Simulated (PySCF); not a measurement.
# BiB: from the state search to spectroscopic constants

What are the lowest state that PBE0 finds, the bond length, vibrational wavenumber and bond energy of BiB, and how much do these hang on the method?

The runs use PySCF 2.14.0; Bi def2-SVPD with ECP60, B def2-SVPD, scalar-relativistic core potentials.

## 1. The job

A driver script around PySCF takes these settings:

| Quantity | Value |
| --- | --- |
| atoms | Bi, B |
| charge | 0 |
| basis | Bi def2-SVPD with ECP60, B def2-SVPD |
| Hamiltonian | scalar-relativistic core potentials |
| basis functions | 52 |
| electrons treated | 28 |
| masses in u | 208.9804, 11.0093 |
| levels | PBE0, PBE, r²SCAN, BP86, PW91, M06-L, HF, MP2, SCS-MP2, CCSD, CCSD(T) |
| grid | 80 radial by 434 angular points |
| occupations | held fixed by the projection of orbital angular momentum |
| dissociation limit | Bi + B, each in its ground configuration |
| starting distance in angstrom | 2.275 |
| values of 2S to try | 0, 2, 4 |

After the search, every level is run at each distance in turn; below they are sorted by level.

## 2. Search for the lowest state

At the starting distance of 2.275 Å the search finds these solutions (others can lie among them):

```csv
2Ms+1,unpaired,term,E (eV),⟨S²⟩,⟨Lz²⟩,μ (D)
3,"σ ↑, π ↑",³Π,0.00,2.01,1.01,-1.16
1,"σ ↓, π ↑",not assigned,0.12,1.11,1.00,-1.13
3,π ↑↑,³Σ⁻,0.37,2.01,0.00,-2.57
1,π ↑↓,not assigned,0.65,1.00,2.01,-2.66
1,none,¹Σ⁺,1.18,0.00,0.00,-0.77
5,"σ ↑, π ↑↑↑",⁵Π,1.22,6.01,1.00,-1.78
1,none,not assigned,1.38,0.00,2.00,-2.86
3,"σ ↑, π ↑↑↓",not assigned,1.70,3.01,3.01,-1.69
3,"σ ↓, π ↑↑↑",not assigned,1.90,3.02,1.01,-2.19
1,"σ ↑, π ↑↓↓",not assigned,2.13,2.02,3.01,-2.19
```

10 of 14 solutions are listed, lowest first.

A term symbol stands only where ⟨S²⟩ and ⟨Lz²⟩ are near those of a pure state. A positive dipole means Bi(−)B(+).

Followed over a short scan are these candidates:

```csv
2Ms+1,unpaired,R at minimum (Å),energy at minimum (eV)
3,"σ ↑, π ↑",2.14,0.00
1,"σ ↓, π ↑",2.15,0.13
3,π ↑↑,2.39,0.44
1,π ↑↓,2.39,0.72
1,none,2.03,0.88
```

The search made 17 SCF attempts at the starting distance; with the short scans it took 26 s of wall time (1 thread, shared host).

## 3. First curve: PBE0

State followed: ³Π (triplet), unpaired electrons σ ↑, π ↑. The scan is laid around 2.145 Å.

Output of the SCF at 2.145 Å:

```text
******** <class 'pyscf.dft.uks_symm.SymAdaptedUKS'> ********
method = SymAdaptedUKS
initial guess = minao
damping factor = 0
level_shift factor = 0
DIIS = <class 'pyscf.scf.diis.CDIIS'>
diis_start_cycle = 1
diis_space = 10
diis_damp = 0
SCF conv_tol = 1e-09
SCF conv_tol_grad = None
SCF max_cycles = 60
direct_scf = False
max_memory 909 MB (current use 320 MB)
number electrons alpha = 15  beta = 13
XC library pyscf.dft.libxc version 7.0.0
    S. Lehtola, C. Steigemann, M. J.T. Oliveira, and M. A.L. Marques.,  SoftwareX 7, 1–5 (2018)
XC functionals = PBE0
    C. Adamo and V. Barone.,  J. Chem. Phys. 110, 6158 (1999)
    M. Ernzerhof and G. E. Scuseria.,  J. Chem. Phys. 110, 5029 (1999)
small_rho_cutoff = 0
Overwritten attributes  get_k get_hcore get_jk get_occ get_j  of <class 'pyscf.dft.uks_symm.SymAdaptedUKS'>
Set gradient conv threshold to 3.16228e-05
init E= -239.271193172216
cycle= 1 E= -239.282980151137  delta_E= -0.0118  |g|= 0.00833  |ddm|= 0.0382
cycle= 2 E= -239.283006980094  delta_E= -2.68e-05  |g|= 0.00734  |ddm|= 0.0295
cycle= 3 E= -239.283032840314  delta_E= -2.59e-05  |g|= 0.00426  |ddm|= 0.0156
cycle= 4 E= -239.283050968838  delta_E= -1.81e-05  |g|= 0.000763  |ddm|= 0.00746
cycle= 5 E= -239.283051886376  delta_E= -9.18e-07  |g|= 0.000308  |ddm|= 0.00199
cycle= 6 E= -239.283052304632  delta_E= -4.18e-07  |g|= 9.55e-05  |ddm|= 0.00186
cycle= 7 E= -239.283052405311  delta_E= -1.01e-07  |g|= 6.33e-05  |ddm|= 0.000918
cycle= 8 E= -239.283052475363  delta_E= -7.01e-08  |g|= 3.59e-05  |ddm|= 0.00101
cycle= 9 E= -239.28305249963  delta_E= -2.43e-08  |g|= 7.37e-06  |ddm|= 0.000898
cycle= 10 E= -239.283052500204  delta_E= -5.74e-10  |g|= 2.12e-06  |ddm|= 0.000116
Extra cycle  E= -239.283052500222  delta_E= -1.84e-11  |g|= 1.59e-06  |ddm|= 1.1e-05
converged SCF energy = -239.283052500222  <S^2> = 2.0133564  2S+1 = 3.0088911
```

The curve and what changes along it:

```csv
R (Å),E (eV),μ (D),Mulliken charge of Bi (e),Mayer bond order,⟨S²⟩,HOMO (eV),LUMO (eV)
1.8447,1.0437,-1.26,0.24,2.43,2.01,-6.28,-4.35
1.9305,0.4589,-1.28,0.21,2.37,2.01,-6.11,-4.21
2.0163,0.1393,-1.28,0.18,2.31,2.01,-5.96,-4.09
2.0806,0.0284,-1.27,0.17,2.26,2.01,-5.85,-4.00
2.1450,0.0000,-1.25,0.16,2.20,2.01,-5.76,-3.92
2.2094,0.0343,-1.21,0.16,2.15,2.01,-5.67,-3.85
2.2952,0.1501,-1.14,0.15,2.06,2.01,-5.56,-3.75
2.4024,0.3662,-1.03,0.14,1.95,2.01,-5.43,-3.65
2.5311,0.6665,-1.00,0.13,1.67,2.16,-5.33,-3.54
2.7027,1.0425,-1.11,0.13,1.32,2.42,-5.25,-3.56
```

Constants from the curve: Re = 2.139 Å, ωe = 634 cm⁻¹, ωexe = 3.68 cm⁻¹, αe = 0.00253 cm⁻¹, Be = 0.3523 cm⁻¹, De = 2.16 eV, μ = -1.25 D.

Orbitals nearest the gap at 2.145 Å:

```csv
spin,orbital,ε (eV),filled,made of
β,δ,-29.18,yes,Bi d 100 %
β,π,-29.17,yes,Bi d 100 %
α,σ,-17.22,yes,"Bi s 82 %, B s 12 %"
β,σ,-16.28,yes,"Bi s 82 %, B s 12 %"
α,σ,-11.05,yes,"B s 66 %, Bi p 20 %, Bi s 13 %"
β,σ,-9.53,yes,"B s 57 %, Bi p 28 %, Bi s 13 %"
α,σ,-6.95,yes,"B p 53 %, Bi p 33 %, B s 10 %"
α,π,-6.80,yes,"Bi p 68 %, B p 30 %"
α,π,-6.13,yes,"Bi p 63 %, B p 36 %"
β,π,-5.76,yes,"Bi p 72 %, B p 26 %"
β,π,-3.92,no,"Bi p 73 %, B p 26 %"
β,σ,-3.00,no,"B s 36 %, B p 32 %, Bi p 29 %"
α,π,-2.22,no,"B p 62 %, Bi p 28 %"
α,π,-1.77,no,"B p 55 %, Bi p 32 %, Bi d 9 %"
```

Polarisability there: 94.2 bohr³ along the bond, 58.8 across it.

## 4. Other states along the same grid

State 2: Ms = 0 determinant of mixed spin (⟨S²⟩ = 1.06), unpaired electrons σ ↓, π ↑, an excited solution.

Output of the SCF at 2.145 Å:

```text
[... 13 set-up lines left out, the same as in an earlier log ...]
max_memory 909 MB (current use 371 MB)
number electrons alpha = 14  beta = 14
[... 7 set-up lines left out, the same as in an earlier log ...]
init E= -239.266259144876
cycle= 1 E= -239.278140675654  delta_E= -0.0119  |g|= 0.00867  |ddm|= 0.0387
cycle= 2 E= -239.278132319  delta_E= 8.36e-06  |g|= 0.00967  |ddm|= 0.0315
cycle= 3 E= -239.278190506766  delta_E= -5.82e-05  |g|= 0.00525  |ddm|= 0.02
cycle= 4 E= -239.278217214439  delta_E= -2.67e-05  |g|= 0.000487  |ddm|= 0.00882
cycle= 5 E= -239.278217989641  delta_E= -7.75e-07  |g|= 0.000269  |ddm|= 0.00201
cycle= 6 E= -239.278218610299  delta_E= -6.21e-07  |g|= 0.000174  |ddm|= 0.0022
cycle= 7 E= -239.278219023741  delta_E= -4.13e-07  |g|= 9.5e-05  |ddm|= 0.00227
cycle= 8 E= -239.278219201117  delta_E= -1.77e-07  |g|= 2.26e-05  |ddm|= 0.00222
cycle= 9 E= -239.278219208231  delta_E= -7.11e-09  |g|= 2.92e-06  |ddm|= 0.000491
cycle= 10 E= -239.278219208278  delta_E= -4.7e-11  |g|= 8.29e-07  |ddm|= 3.26e-05
Extra cycle  E= -239.278219208281  delta_E= -2.73e-12  |g|= 3.75e-07  |ddm|= 3.63e-06
converged SCF energy = -239.278219208281  <S^2> = 1.0585001  2S+1 = 2.2877938
```

Re = 2.146 Å, ωe = 625 cm⁻¹; the determinant mixes terms (⟨S²⟩ = 1.06, ⟨Lz²⟩ = 1.00), so these belong to no real state. Its minimum lies 0.13 eV above that of the lowest state.

State 3: ³Σ⁻ (triplet), unpaired electrons π ↑↑, an excited solution.

The SCF at the reference distance, 2.145 Å, printed:

```text
[... 13 set-up lines left out, the same as in an earlier log ...]
max_memory 909 MB (current use 336 MB)
[... 8 set-up lines left out, the same as in an earlier log ...]
init E= -239.249699282781
cycle= 1 E= -239.255781924786  delta_E= -0.00608  |g|= 0.0115  |ddm|= 0.0479
cycle= 2 E= -239.25565838485  delta_E= 0.000124  |g|= 0.0165  |ddm|= 0.0878
cycle= 3 E= -239.255926519924  delta_E= -0.000268  |g|= 0.00147  |ddm|= 0.039
cycle= 4 E= -239.255928184336  delta_E= -1.66e-06  |g|= 0.000213  |ddm|= 0.0039
cycle= 5 E= -239.255928235426  delta_E= -5.11e-08  |g|= 0.000104  |ddm|= 0.000845
cycle= 6 E= -239.255928252808  delta_E= -1.74e-08  |g|= 2.05e-05  |ddm|= 0.000413
cycle= 7 E= -239.255928254076  delta_E= -1.27e-09  |g|= 4.94e-06  |ddm|= 0.000153
cycle= 8 E= -239.25592825413  delta_E= -5.35e-11  |g|= 1.23e-06  |ddm|= 3.2e-05
Extra cycle  E= -239.255928254132  delta_E= -2.16e-12  |g|= 1e-06  |ddm|= 8.71e-06
converged SCF energy = -239.255928254132  <S^2> = 2.0044136  2S+1 = 3.0029409
```

Re = 2.388 Å, ωe = 446 cm⁻¹, ωexe = 2.17 cm⁻¹, αe = 0.00206 cm⁻¹, Be = 0.2826 cm⁻¹, μ = -2.18 D. Its minimum lies 0.43 eV above that of the lowest state.

State 4: Ms = 0 determinant of mixed spin (⟨S²⟩ = 1.00), unpaired electrons π ↑↓, an excited solution.

The SCF at the reference distance, 2.145 Å, printed:

```text
[... 13 set-up lines left out, the same as in an earlier log ...]
max_memory 909 MB (current use 337 MB)
[... 8 set-up lines left out, the same as in an earlier log ...]
init E= -239.23957289144
cycle= 1 E= -239.245698870861  delta_E= -0.00613  |g|= 0.012  |ddm|= 0.0477
cycle= 2 E= -239.245531282625  delta_E= 0.000168  |g|= 0.0182  |ddm|= 0.0905
cycle= 3 E= -239.245855318834  delta_E= -0.000324  |g|= 0.00149  |ddm|= 0.0412
cycle= 4 E= -239.245856986241  delta_E= -1.67e-06  |g|= 0.000209  |ddm|= 0.00404
cycle= 5 E= -239.245857021324  delta_E= -3.51e-08  |g|= 8.49e-05  |ddm|= 0.000708
cycle= 6 E= -239.245857029332  delta_E= -8.01e-09  |g|= 1.45e-05  |ddm|= 0.00025
cycle= 7 E= -239.245857029591  delta_E= -2.58e-10  |g|= 1.44e-06  |ddm|= 5.49e-05
Extra cycle  E= -239.245857029595  delta_E= -3.87e-12  |g|= 5.24e-07  |ddm|= 6.9e-06
converged SCF energy = -239.245857029595  <S^2> = 1.0035835  2S+1 = 2.2392709
```

Re = 2.383 Å, ωe = 454 cm⁻¹; the determinant mixes terms (⟨S²⟩ = 1.00, ⟨Lz²⟩ = 2.01), so these belong to no real state. Its minimum lies 0.71 eV above that of the lowest state.

Energy (eV) from the lowest point of the lowest state:

```csv
R (Å),lowest,state 2,state 3,state 4
1.845,1.044,1.206,2.809,3.081
1.931,0.459,0.613,1.911,2.183
2.016,0.139,0.284,1.293,1.565
2.081,0.028,0.167,0.969,1.242
2.145,0.000,0.132,0.738,1.012
2.209,0.034,0.159,0.582,0.858
2.295,0.150,0.266,0.466,0.744
2.402,0.366,0.469,0.430,0.712
2.531,0.666,0.763,0.495,0.784
2.703,1.043,1.172,0.691,0.994
```

## 5. PBE

Output of the SCF at 2.145 Å:

```text
[... 17 set-up lines left out, the same as in an earlier log ...]
XC functionals = PBE
    J. P. Perdew, K. Burke, and M. Ernzerhof.,  Phys. Rev. Lett. 77, 3865 (1996)
    J. P. Perdew, K. Burke, and M. Ernzerhof.,  Phys. Rev. Lett. 78, 1396 (1997)
    J. P. Perdew, K. Burke, and M. Ernzerhof.,  Phys. Rev. Lett. 77, 3865 (1996)
    J. P. Perdew, K. Burke, and M. Ernzerhof.,  Phys. Rev. Lett. 78, 1396 (1997)
[... 2 set-up lines left out, the same as in an earlier log ...]
init E= -239.305939340305
cycle= 1 E= -239.30477041864  delta_E= 0.00117  |g|= 0.0516  |ddm|= 0.191
cycle= 2 E= -239.264871703775  delta_E= 0.0399  |g|=  0.2  |ddm|= 0.374
cycle= 3 E= -239.307229844492  delta_E= -0.0424  |g|= 0.00851  |ddm|= 0.311
cycle= 4 E= -239.307291885005  delta_E= -6.2e-05  |g|= 0.00293  |ddm|= 0.0105
cycle= 5 E= -239.307300027843  delta_E= -8.14e-06  |g|= 0.000432  |ddm|= 0.00501
cycle= 6 E= -239.307300294798  delta_E= -2.67e-07  |g|= 0.000137  |ddm|= 0.00127
cycle= 7 E= -239.307300386125  delta_E= -9.13e-08  |g|= 4.58e-05  |ddm|= 0.000961
cycle= 8 E= -239.307300407328  delta_E= -2.12e-08  |g|= 2.99e-05  |ddm|= 0.000714
cycle= 9 E= -239.307300408668  delta_E= -1.34e-09  |g|= 2.2e-06  |ddm|= 0.000116
cycle= 10 E= -239.307300408679  delta_E= -1.05e-11  |g|= 3.41e-07  |ddm|= 1.46e-05
Extra cycle  E= -239.307300408678  delta_E= 4.55e-13  |g|= 6.76e-07  |ddm|= 1.72e-06
converged SCF energy = -239.307300408678  <S^2> = 2.0075427  2S+1 = 3.0050243
```

Re = 2.162 Å, ωe = 608 cm⁻¹, ωexe = 3.45 cm⁻¹, αe = 0.00250 cm⁻¹, Be = 0.3450 cm⁻¹, De = 2.55 eV, μ = -1.43 D. 12 s of CPU time for 12 points, integrals apart.

## 6. r²SCAN

Log of the SCF at 2.145 Å:

```text
[... 17 set-up lines left out, the same as in an earlier log ...]
XC functionals = R2SCAN
    J. W. Furness, A. D. Kaplan, J. Ning, J. P. Perdew, and J. Sun.,  J. Phys. Chem. Lett. 11, 8208-8215 (2020)
    J. W. Furness, A. D. Kaplan, J. Ning, J. P. Perdew, and J. Sun.,  J. Phys. Chem. Lett. 11, 9248-9248 (2020)
    J. W. Furness, A. D. Kaplan, J. Ning, J. P. Perdew, and J. Sun.,  J. Phys. Chem. Lett. 11, 8208-8215 (2020)
    J. W. Furness, A. D. Kaplan, J. Ning, J. P. Perdew, and J. Sun.,  J. Phys. Chem. Lett. 11, 9248-9248 (2020)
[... 2 set-up lines left out, the same as in an earlier log ...]
init E= -239.402893374285
cycle= 1 E= -239.403373043357  delta_E= -0.00048  |g|= 0.00546  |ddm|= 0.0822
cycle= 2 E= -239.403123185602  delta_E= 0.00025  |g|= 0.0172  |ddm|= 0.0341
cycle= 3 E= -239.403419619957  delta_E= -0.000296  |g|= 0.00172  |ddm|= 0.0251
cycle= 4 E= -239.403424802253  delta_E= -5.18e-06  |g|= 0.000917  |ddm|= 0.00602
cycle= 5 E= -239.403429017728  delta_E= -4.22e-06  |g|= 0.000445  |ddm|= 0.0057
cycle= 6 E= -239.403431495271  delta_E= -2.48e-06  |g|= 0.000377  |ddm|= 0.00574
cycle= 7 E= -239.403432920975  delta_E= -1.43e-06  |g|= 8.54e-05  |ddm|= 0.00639
cycle= 8 E= -239.403433032707  delta_E= -1.12e-07  |g|= 1.72e-05  |ddm|= 0.00229
cycle= 9 E= -239.40343303312  delta_E= -4.13e-10  |g|= 8.24e-06  |ddm|= 0.000102
Extra cycle  E= -239.40343303252  delta_E= 6e-10  |g|= 2.6e-05  |ddm|= 5.37e-05
converged SCF energy = -239.40343303252  <S^2> = 2.0241573  2S+1 = 3.0160619
```

Re = 2.148 Å, ωe = 628 cm⁻¹, ωexe = 3.52 cm⁻¹, αe = 0.00248 cm⁻¹, Be = 0.3494 cm⁻¹, De = 2.23 eV, μ = -1.17 D. 17 s of CPU time for 12 points, integrals apart.

(Part 1 of 2 ends here.)
